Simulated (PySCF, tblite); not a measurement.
**C₂H₇BrF₂Si₂: geometry, infrared bands and NMR shifts**

Aim: predict the infrared bands and NMR shifts of C₂H₇BrF₂Si₂ (`C[Si@@H](F)[C@@H](Br)[SiH2]F`).

Computed with tblite 0.8.0 and PySCF 2.14.0, with density-fitted response routines of our own, on a single molecule in the gas phase. Atoms are numbered from 0 throughout.

## Step 1: The molecule as given

14 atoms, charge 0, multiplicity 1; geometry from: force field or distance geometry start.

Bonds of the start (Å): C0–Si1 1.86, Si1–F2 1.67, Si1–C3 1.87, C3–Br4 1.94, C3–Si5 1.86, Si5–F6 1.69, C0–H7 1.11, C0–H8 1.12, C0–H9 1.10, Si1–H10 1.46, C3–H11 1.10, Si5–H12 1.46, Si5–H13 1.48.

## Step 2: Geometry optimisation with GFN2-xTB

The job: settings as JSON, then the geometry in Å.

```
{"job": {"kind": "relax", "xc": "GFN2-xTB", "basis": "xTB"}, "charge": 0, "multiplicity": 1}
C     -2.247900    -0.320700    -0.302600
Si    -0.685100     0.500100    -0.893400
F     -0.933000     2.127400    -1.147300
C      0.591700     0.322800     0.458200
Br     0.037400    -1.031400     1.735200
Si     2.261000    -0.160800    -0.205800
F      2.917300    -1.314700     0.844800
H     -3.126200     0.260500    -0.668300
H     -2.303800    -0.390600     0.810600
H     -2.308900    -1.347000    -0.688800
H     -0.199700    -0.140300    -2.108600
H      0.652900     1.282400     0.996700
H      3.187000     0.971300    -0.274500
H      2.156600    -0.759500    -1.553400
```

On the command line:

```console
$ OMP_NUM_THREADS=1 python probes_run.py task.json out
```

The driver reads the jobs from task.json and runs them one after another.

Output:

```text
step      E/eV     max force
  0    -679.07247    2.207
  1    -679.24902    1.108
  2    -679.30674    0.719
  3    -679.32693    0.475
  4    -679.37667    0.460
  5    -679.39903    0.481
  6    -679.43232    0.478
  7    -679.44345    0.281
  8    -679.45059    0.183
  9    -679.45476    0.193
 10    -679.46118    0.327
 11    -679.46863    0.351
 12    -679.47510    0.230
 13    -679.47901    0.169
 14    -679.48158    0.145
 15    -679.48410    0.179
 16    -679.48746    0.187
 17    -679.49106    0.196
 18    -679.49395    0.143
 19    -679.49622    0.161
 20    -679.49837    0.121
 21    -679.50027    0.119
 22    -679.50180    0.096
 23    -679.50308    0.098
 24    -679.50439    0.131
 25    -679.50586    0.117
 26    -679.50711    0.082
 27    -679.50797    0.078
 28    -679.50880    0.085
 29    -679.51015    0.124
 30    -679.51222    0.156
 31    -679.51460    0.154
 32    -679.51678    0.109
 33    -679.51921    0.129
 34    -679.52253    0.190
 35    -679.52775    0.257
 36    -679.53523    0.265
 37    -679.54441    0.235
 38    -679.55490    0.258
 39    -679.56676    0.272
 40    -679.56094    0.627
 41    -679.58107    0.294
 42    -679.58959    0.215
 43    -679.60403    0.259
 44    -679.61227    0.179
 45    -679.62119    0.255
 46    -679.63319    0.178
 47    -679.63996    0.180
 48    -679.64429    0.127
 49    -679.64786    0.173
 50    -679.64987    0.102
 51    -679.65125    0.093
 52    -679.65239    0.085
 53    -679.65355    0.082
 54    -679.65462    0.087
 55    -679.65550    0.063
 56    -679.65626    0.062
 57    -679.65706    0.069
 58    -679.65795    0.073
 59    -679.65874    0.095
 60    -679.65937    0.081
 61    -679.65992    0.057
 62    -679.66050    0.056
 63    -679.66116    0.082
 64    -679.66196    0.105
 65    -679.66296    0.101
 66    -679.66412    0.071
 67    -679.66530    0.070
 68    -679.66639    0.071
 69    -679.66750    0.081
 70    -679.66885    0.101
 71    -679.67039    0.107
 72    -679.67168    0.094
 73    -679.67258    0.065
 74    -679.67329    0.080
 75    -679.67415    0.105
 76    -679.67538    0.115
 77    -679.67744    0.109
 78    -679.67950    0.110
 79    -679.68104    0.074
 80    -679.68181    0.054
 81    -679.68233    0.051
 82    -679.68264    0.036
 83    -679.68300    0.040
 84    -679.68329    0.040
 85    -679.68398    0.044
 86    -679.68463    0.048
 87    -679.68519    0.048
 88    -679.68560    0.050
 89    -679.68596    0.054
 90    -679.68636    0.051
 91    -679.68683    0.044
 92    -679.68724    0.043
 93    -679.68763    0.043
 94    -679.68808    0.049
 95    -679.68862    0.055
 96    -679.68918    0.053
 97    -679.68963    0.035
 98    -679.68989    0.034
 99    -679.69007    0.031
100    -679.69023    0.027
101    -679.69039    0.027
102    -679.69058    0.031
103    -679.69089    0.049
104    -679.69141    0.054
105    -679.69217    0.072
106    -679.69298    0.052
107    -679.69361    0.062
108    -679.69407    0.045
109    -679.69454    0.052
110    -679.69521    0.056
111    -679.69582    0.051
112    -679.69618    0.045
113    -679.69637    0.035
114    -679.69650    0.023
115    -679.69660    0.026
116    -679.69675    0.030
117    -679.69687    0.023
118    -679.69694    0.016
119    -679.69699    0.014
120    -679.69704    0.018
121    -679.69709    0.026
122    -679.69717    0.029
123    -679.69723    0.021
124    -679.69729    0.017
125    -679.69732    0.016
126    -679.69734    0.009
```

Relaxation path: (not every step is listed)

| step | energy from step 0 (eV) | largest force (eV/Å) |
| --- | --- | --- |
| 0 | 0.0000 | 2.2067 |
| 1 | -0.1766 | 1.1079 |
| 2 | -0.2343 | 0.7190 |
| 3 | -0.2545 | 0.4754 |
| 4 | -0.3042 | 0.4603 |
| 5 | -0.3266 | 0.4806 |
| 6 | -0.3599 | 0.4784 |
| 7 | -0.3710 | 0.2807 |
| 8 | -0.3781 | 0.1829 |
| 19 | -0.4238 | 0.1614 |
| 30 | -0.4398 | 0.1557 |
| 41 | -0.5086 | 0.2944 |
| 52 | -0.5799 | 0.0847 |
| 63 | -0.5887 | 0.0820 |
| 74 | -0.6008 | 0.0800 |
| 85 | -0.6115 | 0.0443 |
| 96 | -0.6167 | 0.0534 |
| 107 | -0.6211 | 0.0625 |
| 118 | -0.6245 | 0.0163 |
| 121 | -0.6246 | 0.0260 |
| 122 | -0.6247 | 0.0293 |
| 123 | -0.6248 | 0.0210 |
| 124 | -0.6248 | 0.0170 |
| 125 | -0.6249 | 0.0160 |
| 126 | -0.6249 | 0.0094 |

Close pairs (by a distance rule), those that changed most:

| bond | before (Å) | after (Å) | change (Å) |
| --- | --- | --- | --- |
| Si5–F6 | 1.693 | 1.608 | -0.085 |
| Si1–F2 | 1.666 | 1.622 | -0.044 |
| C3–Si5 | 1.860 | 1.902 | +0.042 |
| C3–Br4 | 1.942 | 1.980 | +0.038 |
| Si1–C3 | 1.868 | 1.901 | +0.033 |
| C0–H7 | 1.115 | 1.086 | -0.029 |
| C0–H8 | 1.117 | 1.088 | -0.029 |
| Si5–H13 | 1.478 | 1.452 | -0.027 |

The end geometry stands in the next job.

## Step 3: Infrared spectrum with GFN2-xTB

The job: settings as JSON, then the geometry in Å.

```
{"job": {"kind": "ir", "xc": "GFN2-xTB", "basis": "xTB"}, "charge": 0, "multiplicity": 1}
C     -2.456950     0.104979    -0.190365
Si    -0.724662     0.184651    -0.935816
F     -0.397113     1.716525    -1.354906
C      0.605108    -0.250179     0.351126
Br     0.409449    -2.186089     0.718804
Si     2.407337     0.085114    -0.156594
F      3.306977    -0.164416     1.152924
H     -3.197052     0.450533    -0.905761
H     -2.537769     0.732643     0.694468
H     -2.721636    -0.907953     0.097543
H     -0.524136    -0.578908    -2.157271
H      0.393304     0.224419     1.309393
H      2.592990     1.484491    -0.487601
H      2.843475    -0.896283    -1.133161
```

Output:

```text
mode    cm-1     km/mol
  1      35.8      1.91
  2      47.4      4.40
  3      81.4      3.45
  4      97.5      0.37
  5     100.9      2.25
  6     150.7      6.00
  7     167.9      5.20
  8     196.1      6.61
  9     221.7     24.59
 10     241.2      7.65
 11     453.3      9.22
 12     553.6    132.77
 13     589.6     30.90
 14     626.4     52.84
 15     661.2    131.65
 16     692.7     86.90
 17     718.2     94.13
 18     735.5     55.71
 19     752.4    259.92
 20     799.2     59.00
 21     818.2    119.01
 22     833.3     39.74
 23     841.5    239.87
 24     855.8    348.42
 25    1066.2    109.96
 26    1122.3      5.97
 27    1373.8     34.59
 28    1462.5      1.11
 29    1468.5      2.88
 30    2346.5    154.47
 31    2375.9    336.15
 32    2394.9    199.75
 33    2957.3      8.63
 34    3022.5     12.08
 35    3047.0     16.52
 36    3049.7     12.91
```

The strongest bands and the atoms that carry them (share of the mass-weighted mode):

| cm⁻¹ | km/mol | atoms |
| --- | --- | --- |
| 554 | 132.8 | H13 30 %, H12 27 %, C3 19 %, Si5 11 % |
| 661 | 131.7 | H10 77 % |
| 752 | 259.9 | H13 45 %, H12 36 % |
| 842 | 239.9 | H9 23 %, Si1 19 %, C3 11 %, C0 10 % |
| 856 | 348.4 | C3 26 %, Si1 21 %, H7 15 %, H11 13 % |
| 2346 | 154.5 | H10 95 % |
| 2376 | 336.1 | H13 84 % |
| 2395 | 199.8 | H12 87 %, H13 10 % |

## Step 4: Shielding tensors: PBE0/pcSseg-1

The job, as its differences from that of step 3:

```diff
@@ -1,2 +1,2 @@
-{"job": {"kind": "ir", "xc": "GFN2-xTB", "basis": "xTB"}, "charge": 0, "multiplicity": 1}
+{"job": {"kind": "nmr", "xc": "PBE0", "basis": "pcSseg-1"}, "charge": 0, "multiplicity": 1}
 C     -2.456950     0.104979    -0.190365
```

With the program's defaults for keys left out, this is: GIAO PBE0/pcSseg-1 NMR shielding, non-relativistic, gas phase.

Output:

```text
coarse grid: 58424 points
cycle   1  E = -3432.1256987265  dE = -7.973e-01  |g| = 1.033e+00  |ddm| = 3.459e+00
cycle   2  E = -3432.0167339371  dE =  1.090e-01  |g| = 1.232e+00  |ddm| = 1.460e+00
cycle   3  E = -3432.2316435496  dE = -2.149e-01  |g| = 2.215e-01  |ddm| = 1.019e+00
cycle   4  E = -3432.2378790155  dE = -6.235e-03  |g| = 5.582e-02  |ddm| = 1.574e-01
cycle   5  E = -3432.2383900660  dE = -5.111e-04  |g| = 1.553e-02  |ddm| = 5.132e-02
cycle   6  E = -3432.2384538048  dE = -6.374e-05  |g| = 4.111e-03  |ddm| = 1.837e-02
cycle   7  E = -3432.2384581653  dE = -4.360e-06  |g| = 1.274e-03  |ddm| = 4.623e-03
final grid: 120160 points
cycle   8  E = -3432.2385180978  dE =  2.212e-07  |g| = 1.658e-03  |ddm| = 2.587e-03
cycle   9  E = -3432.2385174716  dE =  6.262e-07  |g| = 2.284e-03  |ddm| = 3.063e-03
cycle  10  E = -3432.2385187509  dE = -1.279e-06  |g| = 2.094e-04  |ddm| = 1.908e-03
cycle  11  E = -3432.2385187629  dE = -1.195e-08  |g| = 2.205e-05  |ddm| = 2.033e-04
cycle  12  E = -3432.2385187629  dE = -6.912e-11  |g| = 6.099e-06  |ddm| = 1.840e-05
converged SCF energy = -3432.2385187629

GIAO shielding tensors (ppm)
atom      isotropic    diamagn.    paramagn.     s11        s22        s33       span
  0 C      189.228     254.642     -65.414    183.291    186.854    197.538     14.247
  1 Si     340.235     878.571    -538.336    288.464    358.967    373.274     84.810
  2 F      354.048     470.532    -116.485    330.781    353.434    377.929     47.148
  3 C      156.873     260.792    -103.919    140.340    152.268    178.010     37.670
  4 Br    2447.918    3123.922    -676.004   1968.745   2332.637   3042.371   1073.626
  5 Si     342.907     876.604    -533.697    308.763    334.806    385.153     76.390
  6 F      395.333     465.999     -70.666    362.584    392.765    430.649     68.065
  7 H       31.213      28.028       3.185     26.627     27.681     39.330     12.703
  8 H       31.274      31.218       0.056     26.854     29.062     37.905     11.050
  9 H       31.065      30.415       0.650     25.252     30.892     37.051     11.799
 10 H       26.780      29.377      -2.598     23.515     25.527     31.297      7.782
 11 H       28.926      33.740      -4.814     24.164     26.695     35.919     11.755
 12 H       26.251      28.604      -2.353     21.655     25.619     31.480      9.825
 13 H       26.554      28.588      -2.034     23.043     25.397     31.221      8.178
```

It took 60 s on 1 thread of Arm Neoverse N1, shared host; peak memory 1 GiB.

Shifts follow as δ = σ(reference) − σ, with reference shieldings (ppm) from runs at the same level and on the same kind of geometry: 1H TMS 31.72, 13C TMS 186.9, 29Si TMS 349.2, 19F CFCl3 170.9, 79Br HBr 2622. The references are single molecules in the gas phase, so shifts against H2O, NH3, PH3, H3PO4 or CFCl3 are not on the usual liquid scales and can be off by tens of ppm. Atoms listed in one row are averaged.

| atoms | environment | σ (ppm) | δ (ppm) | δ scaled to CDCl3 |
| --- | --- | --- | --- | --- |
| C3 | sp3 CH bonded to Br and 2 Si | 156.9 | 30.1 | 12.6 |
| C0 | methyl carbon bonded to Si | 189.2 | -2.3 | -4.2 |
| H12 | hydrogen on a silicon bonded to C, F | 26.25 | 5.47 | – |
| H13 | hydrogen on a silicon bonded to C, F | 26.55 | 5.16 | – |
| H10 | hydrogen on a silicon bonded to 2 C, F | 26.78 | 4.94 | – |
| H11 | hydrogen on an sp3 CH bonded to Br and 2 Si | 28.93 | 2.79 | 2.74 |
| H7, H8, H9 | hydrogen on a methyl carbon bonded to Si | 31.18 | 0.53 | 0.61 |
| Si1 | silicon bonded to 2 C, F, H | 340.2 | 8.9 | – |
| Si5 | silicon bonded to C, F, 2 H | 342.9 | 6.3 | – |
| F2 | fluorine bonded to Si | 354.0 | -183.1 | – |
| F6 | fluorine bonded to Si | 395.3 | -224.4 | – |
| Br4 | bromine bonded to C | 2448 | 174 | – |

The scaled column applies a straight-line fit of computed shieldings to shifts measured in CDCl3, with any fitted terms for Cl, Br or S neighbours, and one for carbons that bear F (root-mean-square error 0.16 ppm for H, 1.9 ppm for C).

The run also stored atomic charges by several schemes (e):

| atoms | Mulliken | IAO | Hirshfeld | ESP fit |
| --- | --- | --- | --- | --- |
| C0 | -0.65 | -0.74 | -0.21 | -0.75 |
| Si1 | 1.09 | 1.22 | 0.43 | 0.90 |
| F2 | -0.43 | -0.54 | -0.21 | -0.33 |
| C3 | -0.80 | -0.74 | -0.19 | -0.84 |
| Br4 | -0.14 | -0.04 | -0.01 | -0.02 |
| Si5 | 0.98 | 1.10 | 0.41 | 0.76 |
| F6 | -0.43 | -0.54 | -0.21 | -0.31 |

Mayer bond orders: C0–Si1 0.97, Si1–F2 0.91, Si1–C3 0.80, C3–Br4 0.97, C3–Si5 0.82, Si5–F6 0.93.

## Step 5: Outcome

```
                                                              quantity                             value
                             strongest single infrared mode (GFN2-xTB)              856 cm⁻¹, 348 km/mol
                                          zero-point energy (GFN2-xTB)                     52.8 kcal/mol
                                13C shifts against TMS (PBE0/pcSseg-1)                    30.1, -2.3 ppm
1H shifts against TMS (PBE0/pcSseg-1, means over atoms taken as alike)  5.47, 5.16, 4.94, 2.79, 0.53 ppm
                               29Si shifts against TMS (PBE0/pcSseg-1)                      8.9, 6.3 ppm
                              19F shifts against CFCl3 (PBE0/pcSseg-1)                -183.1, -224.4 ppm
                               79Br shifts against HBr (PBE0/pcSseg-1)                           174 ppm
```

In words: The optimisation took 126 steps and gained 0.625 eV; among the close pairs (by a distance rule), Si5–F6 changed most, from 1.693 to 1.608 Å. All 36 modes are real, so the xTB geometry is a minimum. The strongest single mode, at 856 cm⁻¹, is spread over several atoms, C3, Si1, H7, H11 among them. Unscaled tight-binding wavenumbers are off by several per cent, some by more. Its intensities can rank the bands wrongly. C3 stands next to heavy halogen, whose spin-orbit shielding this run leaves out, so the computed shift lies too far downfield, most of all for carbon beside Br or I. At PBE0/pcSseg-1: Shielding is most anisotropic at Br4 (span 1074 ppm, paramagnetic term -676 ppm). Spin-orbit coupling is left out, which matters for shieldings and couplings at and beside the heavy atoms.
